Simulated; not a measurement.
# HfC: one candidate of a structure search, part 2 of 2

Aim: relax a trial structure of HfC and see where it ends.

DFT PBE, scalar-relativistic, plane waves, PAW. Earlier steps stand in the parts before.

### Step 4. Another rough relaxation

The end of the coarse run is made exact in the group found at a tolerance of 0.06 Å and reduced to its primitive cell, now 2 atoms.

File input.yaml:

```yaml
crystal:
  lattice:
    - [1.6782122338, -2.597851181, 0.0]
    - [1.6782122338, 2.597851181, 0.0]
    - [0.0, 0.0, 3.09438222]
  atoms:
    - { symbol: Hf, position: [0.0, 0.0, 0.0] }
    - { symbol: C, position: [0.5, 0.5, 0.5] }
basis:
  ecutwfc: 420
kpoints:
  mp_grid: { grid: [6, 6, 6] }
hamiltonian:
  xc: pbe
scf:
  occupations: { method: gaussian, width: 0.1 }
  lower_state_search: "off"
output:
  forces: true
  stress: true
  eigenvalues: true
relax:
  adjacent_minimum: "off"
  f_tol: 0.04
  max_steps: 70
  cell: { stress_tol: 0.4 }
```

On the command line:

```console
> dft run input.yaml --threads 1 --pin off --max-ram 2048MiB --backend cpu --events-out ev --progress --plain --runs-dir out
```

Log:

```text
Warning: RAYON_NUM_THREADS=1 ignored (pool sized by the plan → 1); use --threads N
Engine: dft, aarch64-unknown-linux-gnu
Pseudopotentials: kind: paw
Pseudopotential: Hf, paw, valence charge 26, recommended cutoff 420 eV (normal), Hf.paw
Pseudopotential: C, paw, valence charge 4, recommended cutoff 420 eV (normal), C.paw
Functional definition: PBE
  parameter kappa = 0.804
  parameter beta = 0.06672455060314922
  exchange = pbe_x(kappa = kappa, mu = beta*pi^2/3)
  correlation = pbe_c(beta = beta)
Crystal: 2 atoms, lattice volume = 26.981 Å³
Basis set: ecut = 420 eV, 535 PW (Γ), exchange–correlation on 48×48×48 points (8 copies of the dense FFT grid, shifted against one another)
Bands: 19, of which v1, the nominal top of the filled ones, is band 15 counted from 1 (14 counted from 0)
Symmetry: 8 space group operations
Space group: Cmmm (ITA 65), of the structure as read, at distance tolerance 3.0e-5 Å
k-points: 52 of 216
Non-local potential: Hf, projectors of the file, l = 0: 3, l = 1: 2, l = 2: 2, l = 3: 3
Non-local potential: C, projectors of the file, l = 0: 2, l = 1: 2, l = 2: 1
PAW form: soft (Blöchl's): semilocal exchange-correlation on the pseudo side does not see the compensation charge
PAW one-centre angular grid: Hf, 590 points (default); XC on 64 Gauss nodes
PAW one-centre angular grid: C, 110 points (default); XC on 64 Gauss nodes
Initial density: superposition of atomic densities (neutral atoms: chi_scale 0, normalization atom), corrected by the library's trained network
Initial wavefunctions: pseudopotential atomic-orbital guess
Functional: x = pbe(κ = 0.804, μ = 0.2195149727645171), c = pbe(β = 0.06672455060314922)
SCF iter   1: F=—  HF=-15972.306790 eV  |F-HF|=—  |Δ(HF+E_count)|=         —  Δρ=4.94e-3  dr2=5.11e-3  ethr=1.77e-3  ⟨swp⟩=4.1  Hψ=3870  notcnv=0
preconditioner: auto → none  [insulator: Δε(μ)=0.212 eV  Ē_g=17.362 eV  σ=0.100 eV  W_gap=0.84  n_scr=8 (ndim 8)  ℏωp=37.8 eV  f_vac=0.000  D(μ)=0.31/eV (n_scr^D=0)  ε∞_Penn≈5.7]
SCF iter   2: F=—  HF=-15972.305483 eV  |F-HF|=—  |Δ(HF+E_count)|=   1.31e-3  Δρ=2.12e-3  dr2=8.23e-4  ethr=1.70e-5  ⟨swp⟩=2.0  Hψ=1556  notcnv=0
SCF iter   3: F=—  HF=-15972.305414 eV  |F-HF|=—  |Δ(HF+E_count)|=   6.82e-5  Δρ=2.45e-4  dr2=6.02e-6  ethr=2.74e-6  ⟨swp⟩=2.0  Hψ=1255  notcnv=0
SCF iter   4: F=—  HF=-15972.305420 eV  |F-HF|=—  |Δ(HF+E_count)|=   5.39e-6  Δρ=5.97e-5  dr2=3.96e-7  ethr=2.01e-8  ⟨swp⟩=2.1  Hψ=1720  notcnv=0
SCF iter   5: F=—  HF=-15972.305420 eV  |F-HF|=—  |Δ(HF+E_count)|=   3.56e-8  Δρ=2.71e-5  dr2=1.33e-7  ethr=1.32e-9  ⟨swp⟩=2.1  Hψ=1767  notcnv=0
SCF iter   6: F=-15972.305420 eV  HF=-15972.305420 eV  |F-HF|=6.11e-10  |Δ(HF+E_count)|=   7.98e-8  Δρ=5.48e-6  dr2=3.69e-9  ethr=3.33e-10  ⟨swp⟩=4.5  Hψ=3614  notcnv=0
SCF 1 converged in 6 iterations: F = -15972.305420 eV  dr2 = 3.69e-9
relax step   1: F+E_penalty+E_count = -15972.30541961 eV  Δ(F+E_penalty+E_count) = +0.000e0 eV  max|allowed force component| = 1.208e-30 eV/Å  Δτ_max = 0.0000 Å  P = -0.243 GPa  Ω = 26.981 Å³  (6 SCF iters, dr2 threshold 1.00e-7 eV, accepted)
Crystal: 2 atoms, lattice volume = 27.008 Å³
Basis set: ecut = 420 eV, 539 PW (Γ), exchange–correlation on 48×48×48 points (8 copies of the dense FFT grid, shifted against one another)
Initial density: handed on by an earlier stage of this run
Initial wavefunctions: those handed on with the density
iter 1 solved again at ethr=3.54e-5 eV; its pass at ethr=3.10e-3 eV (dr2=1.06e-2 eV) is discarded
SCF iter   1: F=—  HF=-15972.290869 eV  |F-HF|=—  |Δ(HF+E_count)|=         —  Δρ=5.28e-3  dr2=1.18e-2  ethr=3.54e-5  ⟨swp⟩=1.8  Hψ=6273  notcnv=0
preconditioner: auto → none  [metal: Δε(μ)=0.018 eV  Ē_g=17.341 eV  σ=0.100 eV  W_gap=0.10  n_scr=8 (ndim 8)  ℏωp=37.8 eV  f_vac=0.000  D(μ)=0.60/eV (n_scr^D=2)]
SCF iter   2: F=—  HF=-15972.288261 eV  |F-HF|=—  |Δ(HF+E_count)|=   2.61e-3  Δρ=1.49e-3  dr2=6.09e-4  ethr=3.54e-5  ⟨swp⟩=2.0  Hψ=1194  notcnv=0
SCF iter   3: F=—  HF=-15972.288163 eV  |F-HF|=—  |Δ(HF+E_count)|=   9.79e-5  Δρ=3.89e-4  dr2=1.70e-5  ethr=2.03e-6  ⟨swp⟩=2.0  Hψ=1503  notcnv=0
SCF iter   4: F=—  HF=-15972.288156 eV  |F-HF|=—  |Δ(HF+E_count)|=   6.89e-6  Δρ=1.31e-4  dr2=2.17e-6  ethr=5.66e-8  ⟨swp⟩=2.0  Hψ=1764  notcnv=0
iter 5 did not close the SCF: its close was put off for the readings that it lacked (scf_convergence_deferred on its scf_iter line)
SCF iter   5: F=-15972.288154 eV  HF=-15972.288154 eV  |F-HF|=4.38e-10  |Δ(HF+E_count)|=   1.68e-6  Δρ=2.91e-5  dr2=7.24e-8  ethr=7.22e-9  ⟨swp⟩=2.0  Hψ=1763  notcnv=0
SCF iter   6: F=-15972.288154 eV  HF=-15972.288154 eV  |F-HF|=1.39e-9  |Δ(HF+E_count)|=   4.05e-8  Δρ=6.15e-6  dr2=3.21e-9  ethr=2.41e-10  ⟨swp⟩=3.0  Hψ=4020  notcnv=0
SCF 2 converged in 6 iterations: F = -15972.288154 eV  dr2 = 3.21e-9
relax step   2: F+E_penalty+E_count = -15972.28815437 eV  Δ(F+E_penalty+E_count) = +1.727e-2 eV  max|allowed force component| = 7.889e-31 eV/Å  Δτ_max = 0.0000 Å  P = +0.145 GPa  Ω = 27.008 Å³  energy of the carried Pulay correction = -4.245e-5 eV  (6 SCF iters, dr2 threshold 2.00e-7 eV, rejected (line search))
Crystal: 2 atoms, lattice volume = 26.978 Å³
iter 1 solved again at ethr=3.74e-5 eV; its pass at ethr=3.10e-3 eV (dr2=1.12e-2 eV) is discarded
SCF iter   1: F=—  HF=-15972.310816 eV  |F-HF|=—  |Δ(HF+E_count)|=         —  Δρ=4.99e-3  dr2=1.08e-2  ethr=3.74e-5  ⟨swp⟩=1.0  Hψ=5885  notcnv=0
preconditioner: auto → none  [insulator: Δε(μ)=0.191 eV  Ē_g=17.336 eV  σ=0.100 eV  W_gap=0.80  n_scr=8 (ndim 8)  ℏωp=37.8 eV  f_vac=0.000  D(μ)=0.33/eV (n_scr^D=0)  ε∞_Penn≈5.8]
SCF iter   2: F=—  HF=-15972.308241 eV  |F-HF|=—  |Δ(HF+E_count)|=   2.57e-3  Δρ=1.35e-3  dr2=5.98e-4  ethr=3.60e-5  ⟨swp⟩=2.0  Hψ=1164  notcnv=0
SCF iter   3: F=—  HF=-15972.308112 eV  |F-HF|=—  |Δ(HF+E_count)|=   1.29e-4  Δρ=3.05e-4  dr2=9.36e-6  ethr=1.99e-6  ⟨swp⟩=2.0  Hψ=1219  notcnv=0
SCF iter   4: F=—  HF=-15972.308104 eV  |F-HF|=—  |Δ(HF+E_count)|=   7.39e-6  Δρ=5.90e-5  dr2=4.00e-7  ethr=3.12e-8  ⟨swp⟩=2.0  Hψ=1691  notcnv=0
SCF iter   5: F=—  HF=-15972.308102 eV  |F-HF|=—  |Δ(HF+E_count)|=   2.12e-6  Δρ=1.52e-5  dr2=3.13e-8  ethr=1.33e-9  ⟨swp⟩=2.0  Hψ=1740  notcnv=0
SCF iter   6: F=—  HF=-15972.308102 eV  |F-HF|=—  |Δ(HF+E_count)|=   1.60e-8  Δρ=6.67e-6  dr2=5.09e-9  ethr=1.04e-10  ⟨swp⟩=2.0  Hψ=1765  notcnv=0
SCF iter   7: F=-15972.308102 eV  HF=-15972.308102 eV  |F-HF|=2.76e-10  |Δ(HF+E_count)|=   3.42e-9  Δρ=1.60e-6  dr2=2.58e-10  ethr=4.27e-12  ⟨swp⟩=4.9  Hψ=3997  notcnv=0
SCF 3 converged in 7 iterations: F = -15972.308102 eV  dr2 = 2.58e-10
relax step   3: F+E_penalty+E_count = -15972.30810231 eV  Δ(F+E_penalty+E_count) = -2.683e-3 eV  max|allowed force component| = 7.889e-31 eV/Å  Δτ_max = 0.0000 Å  P = +1.180 GPa  Ω = 26.978 Å³  energy of the carried Pulay correction = +7.094e-5 eV  (7 SCF iters, accepted)
Crystal: 2 atoms, lattice volume = 27.143 Å³
Basis set: ecut = 420 eV, 543 PW (Γ), exchange–correlation on 48×48×48 points (8 copies of the dense FFT grid, shifted against one another)
iter 1 solved again at ethr=1.67e-6 eV; its pass at ethr=3.10e-3 eV (dr2=5.02e-4 eV) is discarded
SCF iter   1: F=—  HF=-15972.308632 eV  |F-HF|=—  |Δ(HF+E_count)|=         —  Δρ=1.16e-3  dr2=5.07e-4  ethr=1.67e-6  ⟨swp⟩=2.1  Hψ=5495  notcnv=0
preconditioner: auto → none  [insulator: Δε(μ)=0.142 eV  Ē_g=17.335 eV  σ=0.100 eV  W_gap=0.68  n_scr=8 (ndim 8)  ℏωp=37.7 eV  f_vac=0.000  D(μ)=0.37/eV (n_scr^D=0)  ε∞_Penn≈5.7]
SCF iter   2: F=—  HF=-15972.308517 eV  |F-HF|=—  |Δ(HF+E_count)|=   1.16e-4  Δρ=3.12e-4  dr2=3.50e-5  ethr=1.67e-6  ⟨swp⟩=2.0  Hψ=1176  notcnv=0
SCF iter   3: F=—  HF=-15972.308501 eV  |F-HF|=—  |Δ(HF+E_count)|=   1.54e-5  Δρ=5.13e-5  dr2=3.73e-7  ethr=1.17e-7  ⟨swp⟩=2.0  Hψ=1183  notcnv=0
SCF iter   4: F=—  HF=-15972.308502 eV  |F-HF|=—  |Δ(HF+E_count)|=   4.03e-7  Δρ=1.98e-5  dr2=6.43e-8  ethr=1.24e-9  ⟨swp⟩=2.0  Hψ=1765  notcnv=0
iter 5 did not close the SCF: its close was put off for the readings that it lacked (scf_convergence_deferred on its scf_iter line)
SCF iter   5: F=-15972.308502 eV  HF=-15972.308502 eV  |F-HF|=2.72e-8  |Δ(HF+E_count)|=   7.96e-8  Δρ=4.06e-6  dr2=4.74e-9  ethr=2.14e-10  ⟨swp⟩=2.1  Hψ=1780  notcnv=0
SCF iter   6: F=-15972.308502 eV  HF=-15972.308502 eV  |F-HF|=1.23e-9  |Δ(HF+E_count)|=   9.25e-9  Δρ=9.00e-7  dr2=2.54e-10  ethr=1.58e-11  ⟨swp⟩=2.0  Hψ=3463  notcnv=0
SCF 4 converged in 6 iterations: F = -15972.308502 eV  dr2 = 2.54e-10
relax step   4: F+E_penalty+E_count = -15972.30850153 eV  Δ(F+E_penalty+E_count) = -3.992e-4 eV  max|allowed force component| = 1.972e-31 eV/Å  Δτ_max = 0.0000 Å  P = -0.315 GPa  Ω = 27.143 Å³  energy of the carried Pulay correction = -1.855e-4 eV  (6 SCF iters, dr2 threshold 2.00e-7 eV, accepted)
Crystal: 2 atoms, lattice volume = 27.086 Å³
iter 1 solved again at ethr=5.92e-8 eV; its pass at ethr=3.10e-3 eV (dr2=1.78e-5 eV) is discarded
SCF iter   1: F=—  HF=-15972.308641 eV  |F-HF|=—  |Δ(HF+E_count)|=         —  Δρ=2.31e-4  dr2=1.70e-5  ethr=5.92e-8  ⟨swp⟩=2.0  Hψ=5516  notcnv=0
preconditioner: auto → none  [insulator: Δε(μ)=0.165 eV  Ē_g=17.335 eV  σ=0.100 eV  W_gap=0.75  n_scr=8 (ndim 8)  ℏωp=37.8 eV  f_vac=0.000  D(μ)=0.34/eV (n_scr^D=0)  ε∞_Penn≈5.7]
SCF iter   2: F=—  HF=-15972.308634 eV  |F-HF|=—  |Δ(HF+E_count)|=   7.71e-6  Δρ=6.81e-5  dr2=1.23e-6  ethr=5.67e-8  ⟨swp⟩=2.0  Hψ=1191  notcnv=0
iter 3 did not close the SCF: its close was put off for the readings that it lacked (scf_convergence_deferred on its scf_iter line)
SCF iter   3: F=-15972.308633 eV  HF=-15972.308633 eV  |F-HF|=1.11e-8  |Δ(HF+E_count)|=   1.39e-7  Δρ=1.27e-5  dr2=1.77e-8  ethr=4.11e-9  ⟨swp⟩=2.3  Hψ=1429  notcnv=0
iter 4 did not close the SCF: its close was put off for the readings that it lacked (scf_convergence_deferred on its scf_iter line)
SCF iter   4: F=-15972.308633 eV  HF=-15972.308633 eV  |F-HF|=1.21e-8  |Δ(HF+E_count)|=   1.23e-8  Δρ=7.77e-6  dr2=8.35e-9  ethr=5.92e-11  ⟨swp⟩=2.0  Hψ=1775  notcnv=0
iter 5 did not close the SCF: its close was put off for the readings that it lacked (scf_convergence_deferred on its scf_iter line)
SCF iter   5: F=-15972.308633 eV  HF=-15972.308633 eV  |F-HF|=1.09e-11  |Δ(HF+E_count)|=   2.40e-9  Δρ=9.58e-7  dr2=1.08e-10  ethr=2.78e-11  ⟨swp⟩=2.0  Hψ=1706  notcnv=0
SCF iter   6: F=-15972.308633 eV  HF=-15972.308633 eV  |F-HF|=1.82e-12  |Δ(HF+E_count)|=  9.09e-12  Δρ=1.72e-7  dr2=3.85e-12  ethr=1.00e-12  ⟨swp⟩=1.3  Hψ=2217  notcnv=0
SCF 5 converged in 6 iterations: F = -15972.308633 eV  dr2 = 3.85e-12
relax step   5: F+E_penalty+E_count = -15972.30863346 eV  Δ(F+E_penalty+E_count) = -1.319e-4 eV  max|allowed force component| = 3.081e-33 eV/Å  Δτ_max = 0.0000 Å  P = +0.004 GPa  Ω = 27.086 Å³  energy of the carried Pulay correction = -1.073e-4 eV  (6 SCF iters, dr2 threshold 2.00e-7 eV, accepted)
Initial wavefunctions: pseudopotential atomic-orbital guess (no wavefunctions were taken with the density)
iter 1 solved again at ethr=1.70e-8 eV; its pass at ethr=3.10e-3 eV (dr2=5.10e-6 eV) is discarded
SCF iter   1: F=—  HF=-15972.308811 eV  |F-HF|=—  |Δ(HF+E_count)|=         —  Δρ=3.93e-5  dr2=4.85e-8  ethr=1.70e-8  ⟨swp⟩=3.1  Hψ=6909  notcnv=0
preconditioner: auto → none  [insulator: Δε(μ)=0.162 eV  Ē_g=17.336 eV  σ=0.100 eV  W_gap=0.74  n_scr=8 (ndim 8)  ℏωp=37.8 eV  f_vac=0.000  D(μ)=0.34/eV (n_scr^D=0)  ε∞_Penn≈5.7]
SCF iter   2: F=—  HF=-15972.308809 eV  |F-HF|=—  |Δ(HF+E_count)|=   2.42e-6  Δρ=2.01e-5  dr2=1.23e-8  ethr=1.62e-10  ⟨swp⟩=2.0  Hψ=1721  notcnv=0
SCF iter   3: F=—  HF=-15972.308809 eV  |F-HF|=—  |Δ(HF+E_count)|=   6.75e-8  Δρ=7.93e-6  dr2=1.80e-9  ethr=4.09e-11  ⟨swp⟩=2.1  Hψ=1662  notcnv=0
iter 4 did not close the SCF: its close was put off for the readings that it lacked (scf_convergence_deferred on its scf_iter line)
SCF iter   4: F=-15972.308809 eV  HF=-15972.308809 eV  |F-HF|=8.55e-11  |Δ(HF+E_count)|=   1.26e-8  Δρ=8.08e-7  dr2=3.48e-11  ethr=5.99e-12  ⟨swp⟩=2.0  Hψ=1750  notcnv=0
iter 5 did not close the SCF: its close was put off for the readings that it lacked (scf_convergence_deferred on its scf_iter line)
SCF iter   5: F=-15972.308809 eV  HF=-15972.308809 eV  |F-HF|=7.28e-12  |Δ(HF+E_count)|=  1.09e-10  Δρ=1.00e-7  dr2=6.29e-13  ethr=1.00e-12  ⟨swp⟩=1.9  Hψ=1499  notcnv=0
SCF iter   6: F=-15972.308809 eV  HF=-15972.308809 eV  |F-HF|=1.82e-12  |Δ(HF+E_count)|=    0.00e0  Δρ=1.46e-8  dr2=2.01e-14  ethr=1.00e-12  ⟨swp⟩=1.5  Hψ=2327  notcnv=0
SCF 6 converged in 6 iterations: F = -15972.308809 eV  dr2 = 2.01e-14
relax step   6: F+E_penalty+E_count = -15972.30880904 eV  Δ(F+E_penalty+E_count) = -1.756e-4 eV  max|allowed force component| = 1.233e-32 eV/Å  Δτ_max = 0.0000 Å  P = +0.010 GPa  Ω = 27.086 Å³  stress off target by 3.26e-2 GPa  SCF on the basis re-selected at this cell (its energy is not comparable with the rows above)  (6 SCF iters)
basis re-selected at this cell: Δ(F+E_penalty+E_count) = -1.756e-4 eV, ΔP = +0.006 GPa vs the last step (what re-selecting the basis moved, of the pressure what is left beyond the Pulay correction that the steps carried, after the strain that the cell walked since its last selection, with what the two solves' SCF thresholds leave and, on support functions, any second-order correction that the steps lacked; it is no measure of the basis error at this ecutwfc). This SCF's stress stands 3.26e-2 GPa from its target on what of the cell is left free (relax.cell.stress_tol is 4.00e-1 GPa) and its largest allowed force component is 1.23e-32 eV/Å (relax.f_tol is 4.00e-2 eV/Å): within both
SCF converged after 6 iterations
Free energy (F): -15972.308809 eV
Harris-Foulkes:  -15972.308809 eV  (|F-HF|=1.82e-12)
Internal energy: -15972.307099 eV  (E = F + TS)
E sigma→0 (E₀):  -15972.307954 eV
Entropy (-TS):   -0.001710 eV (-0.855 meV/atom)
Fermi energy:    18.797525 eV
--- Per-component energies (eV) ---
  E_band       = 63.040842
  E_kinetic    = 509.340358
  E_local      = -5276.312828  (includes V_loc(G=0)·N_el)
  E_nonlocal   = -1216.734844
  E_hartree    = 2478.003896
  E_xc         = -347.976061
  E_vxc        = -325.642636  (∫ρ·V_xc dr)
  E_paw        = -7026.468814  (= ΣΔE_a)
  E_vpaw       = 1416.382992  (= ΣTr[D̂ρ^β])
  E_aug_tail   = 0.000004  (compensation charges beyond the density's cutoff)
  E_ewald      = -5092.158810
  E_smearing   = -0.001710  (= −TS)
  E_closure    = 0.000000  (closes the sum)
  Σ components = -15972.308809   (vs F -15972.308809, Δ=0.00e0)
--- Forces (eV/Å), atoms counted from 1 ---
  atom   1  Hf     0.00000000     0.00000000     0.00000000
  atom   2  C      0.00000000     0.00000000     0.00000000
  max |Σ_I F_I| component: 2.47e-32 eV/Å
--- Stress (GPa, compression-positive) ---
       -0.006945       0.000000       0.000000
        0.000000       0.004492      -0.000000
        0.000000      -0.000000       0.032588
  P = ⅓ Tr σ = 0.0100 GPa (0.100 kbar)
--- Band table (eV; the first three rows and the last of 52) ---
  k-point 0: bands = ["-42.7565", "-11.3385", "-11.1522", "-11.1326", "6.5523", "7.2281", "7.2856", "7.3238", "7.3243", "7.3366", "7.4207", "7.4254", "17.0252", "19.2167", "19.2191", "19.6974", "19.8683", "20.0947", "23.6586"]
  k-point 1: bands = ["-42.7497", "-11.3283", "-11.3074", "-11.1141", "7.0144", "7.2315", "7.2987", "7.3270", "7.3309", "7.3328", "7.4323", "7.4519", "15.9858", "18.4248", "19.3124", "19.3914", "20.2265", "20.5406", "24.0010"]
  k-point 2: bands = ["-42.7361", "-11.6050", "-11.3077", "-11.0769", "7.2380", "7.2431", "7.3254", "7.3319", "7.3429", "7.3449", "7.4588", "8.4668", "13.8109", "16.8229", "19.6995", "19.7772", "20.4686", "22.9109", "23.0033"]
  k-point 51: bands = ["-42.6741", "-11.9929", "-11.5845", "-11.2806", "7.1972", "7.2585", "7.2956", "7.3316", "7.3598", "7.3773", "7.4717", "11.2658", "13.4992", "13.5907", "14.9982", "22.8566", "25.6195", "25.6940", "25.8504"]
--- Relaxed structure (5 steps of the walk, 4 accepted, 1 SCFs on fresh bases) ---
  F+E_penalty+E_count = -15972.30880904 eV   max|allowed force component| = 1.233e-32 eV/Å   (the final SCF, on the basis selected at the relaxed cell)
  cell:  # Å, volume = 27.0862 Å³
    - [1.6634027589555873, -2.6144505833412937, -1.2096741693549453e-33]
    - [1.6634027589555873, 2.6144505833412937, 7.920963963551534e-34]
    - [-3.8497670622741464e-34, 1.1921859289623164e-33, 3.114152375560207]
  atoms:
    - { symbol: Hf, position: [3.6373914120783264e-35, -7.571640646489832e-36, 0.0] }
    - { symbol: C, position: [0.5, 0.5, 0.5] }
```

Run time: 11 s. Hardware: 1 thread of Arm Neoverse V1, shared host; peak memory 0.31 GiB.

Step by step:

```csv
step,energy from step 1 (eV/cell),largest force component (eV/Å),pressure (GPa),volume (Å³)
1,0.0000,0.0000,-0.24,26.98
2,0.0173,0.0000,0.14,27.01
3,-0.0027,0.0000,1.18,26.98
4,-0.0031,0.0000,-0.32,27.14
5,-0.0032,0.0000,0.00,27.09
6,-0.0034,0.0000,0.01,27.09
```

Step 1 is the start. Step 6 repeats the geometry before it on a plane-wave basis chosen anew for that cell, so its energy need not be comparable with the rows above. Step 2 was tried and not accepted.

Lengths and angles in the start's conventional setting:

|  | before | after | change |
| --- | --- | --- | --- |
| a (Å) | 3.356 | 3.327 | -0.9 % |
| b (Å) | 5.196 | 5.229 | +0.6 % |
| c (Å) | 3.094 | 3.114 | +0.6 % |
| volume (Å³/atom) | 13.49 | 13.54 | +0.4 % |
| shortest distance (Å) | 2.283 | 2.278 | -0.2 % |
| space group (0.01 Å) | Cmmm | Cmmm | same |

The run keeps the 8 symmetry operations of the start, so it could not have lowered the symmetry.

### Step 5. Final relaxation

The end of the coarse run is made exact in the group found at a tolerance of 0.06 Å and reduced to its primitive cell.

File input.yaml:

```yaml
crystal:
  lattice:
    - [1.663402759, -2.6144505833, 0.0]
    - [1.663402759, 2.6144505833, 0.0]
    - [0.0, 0.0, 3.1141523756]
  atoms:
    - { symbol: Hf, position: [0.0, 0.0, 0.0] }
    - { symbol: C, position: [0.5, 0.5, 0.5] }
basis:
  ecutwfc: 420
kpoints:
  mp_grid: { grid: [20, 20, 18] }
hamiltonian:
  xc: pbe
scf:
  occupations: { method: gaussian, width: 0.1 }
output:
  forces: true
  stress: true
  eigenvalues: true
relax:
  adjacent_minimum: "off"
  f_tol: 0.01
  max_steps: 80
  cell: { stress_tol: 0.05 }
```

On the command line:

```console
> dft run input.yaml --threads 1 --pin off --max-ram 2048MiB --backend cpu --events-out ev --progress --plain --runs-dir out
```

Log, cut to the lines that bear on the results:

```text
Warning: RAYON_NUM_THREADS=1 ignored (pool sized by the plan → 1); use --threads N
[...]
Pseudopotentials: kind: paw
Pseudopotential: Hf, paw, valence charge 26, recommended cutoff 420 eV (normal), Hf.paw
Pseudopotential: C, paw, valence charge 4, recommended cutoff 420 eV (normal), C.paw
Functional definition: PBE
[...]
Crystal: 2 atoms, lattice volume = 27.086 Å³
[...]
  F+E_penalty+E_count = -15972.29663190 eV   max|allowed force component| = 7.889e-31 eV/Å   (the final SCF, on the basis selected at the relaxed cell)
  cell:  # Å, volume = 27.0046 Å³
    - [1.6674814280997408, -2.6032002862197405, 7.918134790580276e-19]
    - [1.6674814280997408, 2.6032002862197405, -7.918134790580245e-19]
    - [2.8957814173584665e-33, -9.431533503028566e-19, 3.110562609624031]
  atoms:
    - { symbol: Hf, position: [8.992285861747368e-39, -8.992285861747368e-39, 5.659799424266695e-73] }
    - { symbol: C, position: [0.5, 0.5, 0.5000000000000001] }
```

It took 2.7 min on 1 thread of Arm Neoverse V1, shared host; peak memory 0.79 GiB.

The steps of the relaxation:

```
step  E - E(step 1) (eV/cell)  largest force component (eV/Å)  pressure (GPa)  volume (Å³)
   1                   0.0000                          0.0000           -0.01        27.09
   2                  -0.0003                          0.0000            0.17        26.97
   3                  -0.0003                          0.0000           -0.12        27.00
   4                  -0.0003                          0.0000           -0.02        27.00
   5                  -0.0003                          0.0000           -0.03        27.00
```

Step 1 is the start. Step 5 repeats the geometry before it on a plane-wave basis chosen anew for that cell, so its energy need not be comparable with the rows above.

Lengths and angles in the start's conventional setting:

|  | before | after | change |
| --- | --- | --- | --- |
| a (Å) | 3.327 | 3.335 | +0.2 % |
| b (Å) | 5.229 | 5.206 | -0.4 % |
| c (Å) | 3.114 | 3.111 | -0.1 % |
| volume (Å³/atom) | 13.54 | 13.50 | -0.3 % |
| shortest distance (Å) | 2.278 | 2.280 | +0.1 % |
| space group (0.01 Å) | Cmmm | Cmmm | same |

Forces and stress were held to the start's 8 operations: a distortion of lower symmetry was not tested.

### Step 6. Summary of results

What follows sums up all 2 parts. Changes of volume or cell count from the first structure of part 1.

```
                              quantity                                                                      value
symmetry at the end (tolerance 0.05 Å)                                                  space group Cmmm (No. 65)
                     conventional cell  a = 3.335 Å, b = 5.206 Å, c = 3.111 Å, α = 90.00°, β = 90.00°, γ = 90.00°
                                volume                                                              13.50 Å³/atom
              energy over the elements                                                              +0.01 eV/atom
                       gap on the mesh                                                               none (metal)
```

In words: The symmetry goes from space group Pmma (No. 51) to space group Cmmm (No. 65), and the volume per atom shrinks by 18.1 % from the first guess. The formation energy of this structure is too near zero to say whether it is bound against the elements. No finished test with a distortion of lower symmetry is shown, so the end may be a saddle point. The runs treat Hf without spin-orbit coupling.
